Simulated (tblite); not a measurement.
# GFN2-xTB run of SbNH4O (SMILES [NH2][SbH][OH])

What is the energy change on altering one bond length of SbNH4O at GFN2-xTB? 

Program for the calculation: tblite 0.8.0.

23 further runs of the same task are left out: 23 set aside as unsound or not needed.

### 1 Starting point

The species is SbNH4O (7 atoms), meant as a singlet with charge 0. SMILES: `[NH2][SbH][OH]`. The shape comes from GFN2-xTB, which is rough for such elements, and wasn't checked as a minimum. This is one conformer, not always the lowest.

Bond lengths: N1–Sb2 2.004 Å, Sb2–O3 1.991 Å, N1–H4 1.014 Å, N1–H5 1.012 Å, Sb2–H6 1.711 Å, O3–H7 0.954 Å. Angles: N1–Sb2–O3 92.2°, N1–Sb2–H6 89.5°, O3–Sb2–H6 92.1°, Sb2–N1–H4 108.1°, Sb2–N1–H5 111.9°, Sb2–O3–H7 113.0°, H4–N1–H5 106.3°.

### 2 Energy and forces at GFN2-xTB

Contents of run.py:

```python
"""GFN2-xTB energy and gradient"""
import json
import numpy as np
from tblite.interface import Calculator
from tblite.interface import symbols_to_numbers

geometry = """
N     -1.108760     0.587530    -0.647410
Sb    -0.097140     0.312170     1.059970
O      0.963040    -1.181730     0.279690
H     -0.516800     0.293360    -1.415790
H     -1.938610     0.010560    -0.692350
H      1.049750     1.475030     0.551560
H      1.648510    -1.496910     0.864330
"""
lines = [l.split() for l in geometry.strip().splitlines()]
symbols = [l[0] for l in lines]
numbers = np.array(symbols_to_numbers(symbols))
positions = np.array([l[1:4] for l in lines], float) / 0.529177210903

tb = Calculator("GFN2-xTB", numbers, positions, charge=0, uhf=0)
tb.set("verbosity", 0)
tb.set("accuracy", 0.1)
tb.add("spin-polarization", 1.0)
result = tb.singlepoint()

print(f"Total energy: {result.get('energy') * 2625.4996:.8f} kJ/mol")
eps = np.atleast_2d(result.get("orbital-energies")) * 27.211386
occ = np.atleast_2d(result.get("orbital-occupations"))
filled = occ.sum(axis=0) if eps.shape[0] == 1 else occ[0]
homo = np.nonzero(filled > 0.5)[0].max()
print(f"HOMO {eps[0, homo]:.4f} eV")
if homo + 1 < eps.shape[1]:
    print(f"LUMO {eps[0, homo + 1]:.4f} eV, gap {eps[0, homo + 1] - eps[0, homo]:.4f} eV")
mu = result.get("dipole") * 2.541746
print(f"dipole: {np.linalg.norm(mu):.4f} D, components " + " ".join(f"{c:.4f}" for c in mu))
q = result.get("charges")
g = result.get("gradient")
print("atom     charge      dE/dx        dE/dy        dE/dz   (Eh/bohr)")
for i, s in enumerate(symbols):
    print(f"{s:<2}{i + 1:<3} {q[i]:9.4f} {g[i, 0]:12.7f} {g[i, 1]:12.7f} {g[i, 2]:12.7f}")
print(f"gradient norm {np.linalg.norm(g):.6f} Eh/bohr")
out = {k: np.asarray(result.get(k)).tolist() for k in ("energy", "gradient", "charges", "dipole", "orbital-energies", "orbital-occupations")}
out.update(symbols=symbols, positions=(positions * 0.529177210903).tolist())
json.dump(out, open("results.json", "w"))
```

Run with:

```console
$ python run.py
```

The log of the run:

```text
Total energy: -29533.71817218 kJ/mol
HOMO -10.3685 eV
LUMO -5.5228 eV, gap 4.8457 eV
dipole: 1.9484 D, components -0.0843 -0.7333 1.8031
atom     charge      dE/dx        dE/dy        dE/dz   (Eh/bohr)
N 1     -0.4078   -0.0001579   -0.0003682   -0.0003025
Sb2      0.3819   -0.0000441    0.0000590   -0.0000497
O 3     -0.5272   -0.0001786   -0.0001903    0.0001172
H 4      0.1804   -0.0003245    0.0002538    0.0003537
H 5      0.1498    0.0005277    0.0001734   -0.0000431
H 6     -0.0624    0.0000536   -0.0000628   -0.0000115
H 7      0.2853    0.0001238    0.0001350   -0.0000641
gradient norm 0.000996 Eh/bohr
```

Run time: 0.29 s. Hardware: 1 thread of Intel Xeon at 2.70GHz, shared host.

### 3 The distorted shape at the same level

Contents of run.py:

```python
import json
import numpy as np
from tblite.interface import Calculator

symbols = ["N", "Sb", "O", "H", "H", "H", "H"]
numbers = np.array([7, 51, 8, 1, 1, 1, 1])
positions = np.array([  # bohr
    [-0.840679, 1.982540, -1.155486],
    [1.071006, 1.462185, 2.070994],
    [3.074456, -1.360877, 0.596479],
    [0.277964, 1.426639, -2.607514],
    [-3.663442, 0.019956, -1.308352],
    [3.238314, 3.659672, 1.110239],
    [4.369806, -1.956481, 1.701288],
])

xtb = Calculator("GFN2-xTB", numbers, positions, charge=0, uhf=0)
xtb.set("accuracy", 0.1)
xtb.add("spin-polarization", 1.0)
result = xtb.singlepoint()

print(f"total energy: {result.get('energy'):.8f} Eh")
eps = np.atleast_2d(result.get("orbital-energies")) * 27.211386
occ = np.atleast_2d(result.get("orbital-occupations"))
filled = occ.sum(axis=0) if eps.shape[0] == 1 else occ[0]
homo = np.nonzero(filled > 0.5)[0].max()
print(f"HOMO {eps[0, homo]:.4f} eV")
if homo + 1 < eps.shape[1]:
    print(f"LUMO {eps[0, homo + 1]:.4f} eV, gap {eps[0, homo + 1] - eps[0, homo]:.4f} eV")
mu = result.get("dipole") * 2.541746
print(f"|mu|: {np.linalg.norm(mu):.4f} D, components " + " ".join(f"{c:.4f}" for c in mu))
q = result.get("charges")
g = result.get("gradient")
print("atom     charge      dE/dx        dE/dy        dE/dz   (Eh/bohr)")
for i, s in enumerate(symbols):
    print(f"{s:<2}{i + 1:<3} {q[i]:9.4f} {g[i, 0]:12.7f} {g[i, 1]:12.7f} {g[i, 2]:12.7f}")
print(f"gradient norm {np.linalg.norm(g):.6f} Eh/bohr")
out = {k: np.asarray(result.get(k)).tolist() for k in ("energy", "gradient", "charges", "dipole", "orbital-energies", "orbital-occupations")}
out.update(symbols=symbols, positions=(positions * 0.529177210903).tolist())
json.dump(out, open("results.json", "w"))
```

Run with:

```console
$ python run.py
```

The log of the run:

```text
------------------------------------------------------------
  cycle        total energy    energy error   density error
------------------------------------------------------------
      1     -10.73131776653  -1.0775500E+01   3.1468185E-01
      2     -10.95355662326  -2.2223886E-01   2.8853347E-01
      3     -11.13057393997  -1.7701732E-01   8.4878446E-02
      4     -11.12044668901   1.0127251E-02   8.5231577E-02
      5     -11.13606331613  -1.5616627E-02   2.1436755E-02
      6     -11.13663334345  -5.7002733E-04   1.2744778E-02
      7     -11.13632499464   3.0834882E-04   9.3513990E-03
      8     -11.13668817310  -3.6317846E-04   1.9599121E-03
      9     -11.13668825494  -8.1842016E-08   9.8006873E-04
     10     -11.13668909571  -8.4076147E-07   2.2020566E-04
     11     -11.13668919599  -1.0028841E-07   2.1466306E-05
     12     -11.13668919595   4.4755311E-11   8.5540985E-06
     13     -11.13668919618  -2.3075764E-10   2.7297082E-06
     14     -11.13668919620  -1.9184654E-11   3.7689182E-07
------------------------------------------------------------

 total:                                   0.008 sec
total energy: -11.13668920 Eh
HOMO -10.4319 eV
LUMO -8.5203 eV, gap 1.9116 eV
|mu|: 1.9431 D, components 0.4729 -0.3703 1.8479
atom     charge      dE/dx        dE/dy        dE/dz   (Eh/bohr)
N 1     -0.3105    0.0468761    0.0203461   -0.0030214
Sb2      0.3580    0.0072772    0.0066153    0.0018694
O 3     -0.5355   -0.0009795   -0.0012825    0.0002036
H 4      0.1898    0.0051689    0.0095665    0.0021907
H 5      0.0753   -0.0589056   -0.0339766   -0.0033702
H 6     -0.0574   -0.0001505   -0.0013573    0.0021752
H 7      0.2802    0.0007134    0.0000885   -0.0000475
gradient norm 0.086540 Eh/bohr
```

It took 0.23 s on 1 thread of Intel Xeon at 2.70GHz, shared host.

### 4 What came out

Level: GFN2-xTB.

```
                                                         quantity         value
                                        first shape: total energy  -11.24880 Eh
                                       first shape: dipole moment        1.95 D
                                         first shape: HOMO energy     -10.37 eV
                                         first shape: LUMO energy      -5.52 eV
                                       first shape: HOMO–LUMO gap       4.85 eV
                            first shape: largest force on an atom    0.029 eV/Å
                                    distorted shape: total energy  -11.13669 Eh
                                   distorted shape: dipole moment        1.94 D
                                     distorted shape: HOMO energy     -10.43 eV
                                     distorted shape: LUMO energy      -8.52 eV
                                   distorted shape: HOMO–LUMO gap       1.91 eV
                        distorted shape: largest force on an atom    3.501 eV/Å
energy change with the N1–H5 bond stretched from 1.012 to 1.821 Å      3.051 eV
```

**Reading.** With the N1–H5 bond stretched from 1.012 to 1.821 Å the energy rises by 3.05 eV (294 kJ/mol).
